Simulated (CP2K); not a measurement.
# GeH2F2 (difluorogermane) at AM1, part 2 of 2

CP2K 2026.2.

## Step 3: The triplet, same level

Input file job.inp:

```
&GLOBAL
    PROJECT_NAME job
    RUN_TYPE ENERGY_FORCE
    PRINT_LEVEL MEDIUM
&END GLOBAL

&FORCE_EVAL
    METHOD Quickstep
    &DFT
        CHARGE 0
        MULTIPLICITY 3
        UNRESTRICTED_KOHN_SHAM T
        &QS
            METHOD AM1
            EPS_DEFAULT 1.0E-10
            &SE
                &COULOMB
                    CUTOFF [angstrom] 50
                    RC_RANGE [angstrom] 0
                &END COULOMB
                &EXCHANGE
                    CUTOFF [angstrom] 50
                    RC_RANGE [angstrom] 0
                &END EXCHANGE
            &END SE
        &END QS
        &POISSON
            PERIODIC NONE
            POISSON_SOLVER ANALYTIC
        &END POISSON
        &SCF
            SCF_GUESS ATOMIC
            EPS_SCF 1.0E-07
            MAX_SCF 40
            &OT ON
                MINIMIZER DIIS
                PRECONDITIONER FULL_ALL
            &END OT
            &OUTER_SCF
                EPS_SCF 1.0E-07
                MAX_SCF 5
            &END OUTER_SCF
        &END SCF
        &PRINT
            &MOMENTS
                PERIODIC F
                REFERENCE COM
                MAX_MOMENT 1
            &END MOMENTS
            &MO_CUBES
                NLUMO 1
                NHOMO -1
                WRITE_CUBE F
            &END MO_CUBES
            &HIRSHFELD OFF
            &END HIRSHFELD
        &END PRINT
    &END DFT
    &SUBSYS
        &CELL
            ABC [angstrom] 12.4 12.3 12.7
            PERIODIC NONE
        &END CELL
        &COORD
            UNIT bohr
            F     -1.0820572     0.4318024     2.8833441
            Ge     0.1946418    -0.1347375    -0.0608492
            F     -1.8415381     1.3118479    -2.1537209
            H      0.0893840    -2.9785863    -0.5417845
            H      2.7336778     1.2302117    -0.2052243
        &END COORD
        &TOPOLOGY
            &CENTER_COORDINATES
            &END CENTER_COORDINATES
        &END TOPOLOGY
    &END SUBSYS
    &PRINT
        &FORCES ON
        &END FORCES
    &END PRINT
&END FORCE_EVAL
```

Run with:

```sh
OMP_NUM_THREADS=1 cp2k.psmp -i job.inp -o job.out
```

Standard output:

```text
CP2K| version string:                                       CP2K version 2026.2
 CP2K| Input file name                                                   job.inp

 GLOBAL| Basis set file name                                           BASIS_SET
 GLOBAL| Potential file name                                           POTENTIAL
 GLOBAL| Coordinate file name                                      __STD_INPUT__
 GLOBAL| Method name                                                        CP2K
 GLOBAL| Project name                                                        job
 GLOBAL| Run type                                                   ENERGY_FORCE
 GLOBAL| FFT library                                                       FFTW3
 GLOBAL| Diagonalization library                                       ScaLAPACK
 GLOBAL| Global print level                                               MEDIUM
 GLOBAL| Total number of message passing processes                             1
 GLOBAL| Number of threads for this process                                    1
 GLOBAL| CPU model name                                                  UNKNOWN

 CELL| Volume [angstrom^3]:                                          1937.004000
 CELL| Vector a [angstrom]:      12.400     0.000     0.000   |a| =    12.400000
 CELL| Vector b [angstrom]:       0.000    12.300     0.000   |b| =    12.300000
 CELL| Vector c [angstrom]:       0.000     0.000    12.700   |c| =    12.700000
 CELL| Angle (b,c), alpha [degree]:                                    90.000000
 CELL| Angle (a,c), beta  [degree]:                                    90.000000
 CELL| Angle (a,b), gamma [degree]:                                    90.000000
 CELL| Numerically orthorhombic:                                             YES
 CELL| Periodicity                                                          NONE

 GENERATE|  Preliminary Number of Bonds generated:                             0
 GENERATE|  Achieved consistency in connectivity generation.

                                   2008 - 2015

 SEMIEMPIRICAL|                             Coulomb Integral cutoff/taper values
 SEMIEMPIRICAL| Cutoff [a.u.]                                             94.486
 SEMIEMPIRICAL| Taper  [a.u.]                                             94.486
 SEMIEMPIRICAL| Range  [a.u.]                                              0.000

 SEMIEMPIRICAL|                            Exchange Integral cutoff/taper values
 SEMIEMPIRICAL| Cutoff [a.u.]                                             94.486
 SEMIEMPIRICAL| Taper  [a.u.]                                             94.486
 SEMIEMPIRICAL| Range  [a.u.]                                              0.000

 ATOMIC KIND INFORMATION

  1. Atomic kind: F                                     Number of atoms:       2

     Orbital Basis Set                                           Fluorine_STO-6G

       Number of orbital shell sets:                                           2
       Number of orbital shells:                                               2
       Number of primitive Cartesian functions:                               12
       Number of Cartesian basis functions:                                    4
       Number of spherical basis functions:                                    4
       Norm type:                                                              2

     AE Potential information for                                       Fluorine
       Gaussian exponent of the core charge distribution:               3.858025
       Electronic configuration (s p d ...):                       2   5   0   0

  2. Atomic kind: Ge                                    Number of atoms:       1

     Orbital Basis Set                                          Germanium_STO-6G

       Number of orbital shell sets:                                           2
       Number of orbital shells:                                               2
       Number of primitive Cartesian functions:                               12
       Number of Cartesian basis functions:                                    4
       Number of spherical basis functions:                                    4
       Norm type:                                                              2

     AE Potential information for                                      Germanium
       Gaussian exponent of the core charge distribution:               1.343725
       Electronic configuration (s p d ...):                       2   2   0   0

  3. Atomic kind: H                                     Number of atoms:       2

     Orbital Basis Set                                           Hydrogen_STO-6G

       Number of orbital shell sets:                                           1
       Number of orbital shells:                                               1
       Number of primitive Cartesian functions:                                6
       Number of Cartesian basis functions:                                    1
       Number of spherical basis functions:                                    1
       Norm type:                                                              2

     AE Potential information for                                       Hydrogen
       Gaussian exponent of the core charge distribution:              12.500000
       Electronic configuration (s p d ...):                       1   0   0   0

 MOLECULE KIND INFORMATION

 All atoms are their own molecule, skipping detailed information

 TOTAL NUMBERS AND MAXIMUM NUMBERS

  Total number of            - Atomic kinds:                                   3
                             - Atoms:                                          5
                             - Shell sets:                                     8
                             - Shells:                                         8
                             - Primitive Cartesian functions:                 48
                             - Cartesian basis functions:                     14
                             - Spherical basis functions:                     14

  Maximum angular momentum of the orbital basis functions:                     1

 MODULE QUICKSTEP: ATOMIC COORDINATES IN ANGSTROM

   Atom Kind Element         X             Y             Z       Z(eff)     Mass
      1    1 F     9      5.391350      6.819500      7.682750   7.0000  18.9984
      2    2 Ge   32      6.066950      6.519700      6.124750   4.0000  72.6400
      3    1 F     9      4.989450      7.285200      5.017250   7.0000  18.9984
      4    3 H     1      6.011250      5.014800      5.870250   1.0000   1.0079
      5    3 H     1      7.410550      7.242000      6.048350   1.0000   1.0079

 SCF PARAMETERS         Density guess:                                    ATOMIC
                        --------------------------------------------------------
                        max_scf:                                              40
                        max_scf_history:                                       0
                        max_diis:                                              4
                        --------------------------------------------------------
                        eps_scf:                                        1.00E-07
                        eps_scf_history:                                0.00E+00
                        eps_diis:                                       0.00E+00
                        eps_eigval:                                     1.00E-05
                        --------------------------------------------------------
                        level_shift [a.u.]:                             0.000000
                        --------------------------------------------------------
                        Outer loop SCF in use
                        No variables optimised in outer loop
                        eps_scf                                         1.00E-07
                        max_scf                                                5
                        No outer loop optimization
                        step_size                                       5.00E-01

 PW_GRID| Information for grid number                                          1
 PW_GRID| Cutoff [a.u.]                                                      1.0
 PW_GRID| spherical cutoff:                                                   NO
 PW_GRID|   Bounds   1             -6       5                Points:          12
 PW_GRID|   Bounds   2             -6       5                Points:          12
 PW_GRID|   Bounds   3             -6       5                Points:          12
 PW_GRID| Volume element (a.u.^3)   7.565         Volume (a.u.^3)     13071.5511
 PW_GRID| Grid span                                                    FULLSPACE

 POISSON| Solver                                                        ANALYTIC
 POISSON| Periodicity                                                       NONE

 Extrapolation method: initial_guess

 Spin 1

 Number of electrons:                                                         11
 Number of occupied orbitals:                                                 11
 Number of molecular orbitals:                                                11

 Spin 2

 Number of electrons:                                                          9
 Number of occupied orbitals:                                                  9
 Number of molecular orbitals:                                                 9

 Number of orbital functions:                                                 14
 Number of independent orbital functions:                                     14

 SCF WAVEFUNCTION OPTIMIZATION

  ----------------------------------- OT ---------------------------------------
  Minimizer      : DIIS                : direct inversion
                                         in the iterative subspace
                                         using   7 DIIS vectors
                                         safer DIIS on
  Preconditioner : FULL_ALL            : diagonalization, state selective
  Precond_solver : DEFAULT
  stepsize       :    0.15000000                  energy_gap     :    0.08000000
  eps_taylor     :   0.10000E-15                  max_taylor     :             4
  ----------------------------------- OT ---------------------------------------

  Step     Update method      Time    Convergence         Total energy    Change
  ------------------------------------------------------------------------------
     1 OT DIIS     0.15E+00    0.0     0.16449011       -37.7905169136 -3.78E+01
     2 OT DIIS     0.15E+00    0.0     0.11514772       -38.7591353801 -9.69E-01
     3 OT DIIS     0.15E+00    0.0     0.05709514       -39.2916623584 -5.33E-01
     4 OT DIIS     0.15E+00    0.0     0.04500804       -39.3573243114 -6.57E-02
     5 OT DIIS     0.15E+00    0.0     0.03012805       -39.4588511810 -1.02E-01
     6 OT DIIS     0.15E+00    0.0     0.02647902       -39.4793381159 -2.05E-02
     7 OT DIIS     0.15E+00    0.0     0.01811469       -39.5335943904 -5.43E-02
     8 OT DIIS     0.15E+00    0.0     0.01556925       -39.5488872339 -1.53E-02
     9 OT DIIS     0.15E+00    0.0     0.01241822       -39.5659714426 -1.71E-02
    10 OT DIIS     0.15E+00    0.0     0.01055485       -39.5783505551 -1.24E-02
[... 26 lines of this table left out ...]
    37 OT DIIS     0.15E+00    0.0     0.00000515       -39.6072685847 -6.45E-09
    38 OT DIIS     0.15E+00    0.0     0.00000360       -39.6072685902 -5.41E-09
    39 OT DIIS     0.15E+00    0.0     0.00000245       -39.6072685924 -2.24E-09
    40 OT DIIS     0.15E+00    0.0     0.00000188       -39.6072685931 -6.72E-10

  Leaving inner SCF loop after reaching    40 steps.

  Core-core repulsion energy [eV]:                            857.13408270926902
  Core Hamiltonian energy [eV]:                             -1826.83787046762063
  Two-electron integral energy [eV]:                         -216.12960287457955
  Electronic energy [eV]:                                   -1934.90267190491022

  Total energy [eV]:                                        -1077.76858919564143

  Atomic reference energy [eV]:                              1076.12059651043546
  Heat of formation [kcal/mol]:                               -38.00361715482787

  outer SCF iter =    1 RMS gradient =   0.19E-05 energy =        -39.6072685931

  ----------------------------------- OT ---------------------------------------
  Minimizer      : DIIS                : direct inversion
                                         in the iterative subspace
                                         using   7 DIIS vectors
                                         safer DIIS on
  Preconditioner : FULL_ALL            : diagonalization, state selective
  Precond_solver : DEFAULT
  stepsize       :    0.15000000                  energy_gap     :    0.08000000
  eps_taylor     :   0.10000E-15                  max_taylor     :             4
  ----------------------------------- OT ---------------------------------------

  Step     Update method      Time    Convergence         Total energy    Change
  ------------------------------------------------------------------------------
     1 OT DIIS     0.15E+00    0.0     0.00000264       -39.6072685934 -2.92E-10
     2 OT DIIS     0.15E+00    0.0     0.00000230       -39.6072685936 -2.73E-10
     3 OT DIIS     0.15E+00    0.0     0.00000092       -39.6072685945 -8.53E-10
     4 OT DIIS     0.15E+00    0.0     0.00000040       -39.6072685947 -1.84E-10
     5 OT DIIS     0.15E+00    0.0     0.00000016       -39.6072685947 -3.46E-11
     6 OT DIIS     0.15E+00    0.0     0.00000007       -39.6072685947 -6.31E-12

  *** SCF run converged in     6 steps ***

  Core-core repulsion energy [eV]:                            857.13408270926902
  Core Hamiltonian energy [eV]:                             -1826.83738967859176
  Two-electron integral energy [eV]:                         -216.13056454204562
  Electronic energy [eV]:                                   -1934.90267194961461

  Total energy [eV]:                                        -1077.76858924034536

  Atomic reference energy [eV]:                              1076.12059651043546
  Heat of formation [kcal/mol]:                               -38.00361818572920

  outer SCF iter =    2 RMS gradient =   0.71E-07 energy =        -39.6072685947
  outer SCF loop converged in   2 iterations or   46 steps

 POPULATION ANALYSIS

 # Atom  Element  Kind  Atomic population (alpha,beta)   Net charge  Spin moment
      1     F        1           3.752777     3.688917    -0.441694     0.063860
      3     F        1           3.752778     3.688911    -0.441689     0.063868
      2     Ge       2           1.848869     1.059956     1.091175     0.788912
      4     H        3           0.999959     0.056358    -0.056316     0.943601
      5     H        3           0.645617     0.505858    -0.151475     0.139759
 # Total charge and spin        11.000000     9.000000     0.000000

 SE_DIPOLE| Dipole type                                             non-periodic
 SE_DIPOLE| Moment [a.u.]          -0.75322372       0.26221832       0.15943199
 SE_DIPOLE| Moment [Debye]         -1.91450356       0.66649244       0.40523566
 SE_DIPOLE| Derivative [a.u.]       0.00000000       0.00000000       0.00000000

 *** WARNING in qs_scf_post_se.F:140 :: Printing of MO cube files not ***
 *** implemented for Semi-Empirical method.                           ***

 ENERGY| Total FORCE_EVAL ( QS ) energy [hartree]            -39.607268594709709

 FORCES| Atomic forces [hartree/bohr]
 FORCES|   Atom     x               y               z               |f|
 FORCES|      1  4.82946546E-03 -3.47300256E-03 -2.27767570E-02   2.35407337E-02
 FORCES|      2 -2.16460620E-02  9.21006967E-02  1.93699153E-02   9.65726874E-02
 FORCES|      3  1.09556133E-02 -1.05772972E-02  1.79250963E-02   2.35204966E-02
 FORCES|      4 -7.94928438E-04 -7.64406320E-02 -1.32336248E-02   7.75817695E-02
 FORCES|      5  6.65591173E-03 -1.60976497E-03 -1.28462980E-03   6.96726474E-03
 FORCES| Sum     1.38777878E-16  1.38777878E-17 -7.07767178E-16
 FORCES| Total atomic force                                       7.21378036E-16

 MEMORY| Estimated peak process memory [MiB]                                 139

 -------------------------------------------------------------------------------
 ----                             MULTIGRID INFO                            ----
 -------------------------------------------------------------------------------
 total grid count     :           930              cutoff [a.u.]            1.00

 -------------------------------------------------------------------------------
 -                                                                             -
 -                                T I M I N G                                  -
 -                                                                             -
 -------------------------------------------------------------------------------
 SUBROUTINE                       CALLS  ASD         SELF TIME        TOTAL TIME
                                MAXIMUM       AVERAGE  MAXIMUM  AVERAGE  MAXIMUM
 CP2K                                 1  1.0    0.003    0.003    0.693    0.693
 qs_forces                            1  2.0    0.000    0.000    0.686    0.686
 qs_energies                          1  3.0    0.000    0.000    0.684    0.684
 scf_env_do_scf                       1  4.0    0.000    0.000    0.681    0.681
 scf_env_do_scf_inner_loop           46  5.0    0.003    0.003    0.663    0.663
 qs_scf_new_mos                      46  6.0    0.000    0.000    0.613    0.613
 qs_scf_loop_do_ot                   46  7.0    0.000    0.000    0.612    0.612
 ot_scf_mini                         46  8.0    0.001    0.001    0.585    0.585
 dbcsr_multiply_generic            1960 11.2    0.034    0.034    0.537    0.537
 ot_mini                             46  9.0    0.000    0.000    0.409    0.409
 qs_ot_get_derivative                92 10.0    0.000    0.000    0.316    0.316
 qs_ot_get_derivative_diag           78 11.0    0.001    0.001    0.223    0.223
 make_m2s                          3920 12.2    0.016    0.016    0.218    0.218
 multiply_cannon                   1960 12.2    0.097    0.097    0.155    0.155
 qs_ot_get_p                         96  8.9    0.000    0.000    0.125    0.125
 -------------------------------------------------------------------------------

 -------------------------------------------------------------------------------
```

Wall time 0.95 s (1 thread of Arm Neoverse V1, shared host).

## Step 4: What came out

What follows sums up all 2 parts.

At AM1:

| quantity | value |
| --- | --- |
| singlet: total energy | -39.74857 Eh |
| singlet: dipole moment | 2.50 D |
| singlet: heat of formation at this unrelaxed shape | -126.7 kcal/mol |
| singlet: largest force on an atom | 0.653 eV/Å |
| triplet: total energy | -39.60727 Eh |
| triplet: dipole moment | 2.07 D |
| triplet: heat of formation at this unrelaxed shape | -38.0 kcal/mol |
| triplet: largest force on an atom | 4.966 eV/Å |
| vertical energy of the triplet above the singlet | 3.845 eV |

At this shape the triplet lies 3.85 eV (371 kJ/mol) above the singlet. The largest force (singlet) is 0.65 eV/Å: the shape isn't a stationary point for this species at this level.
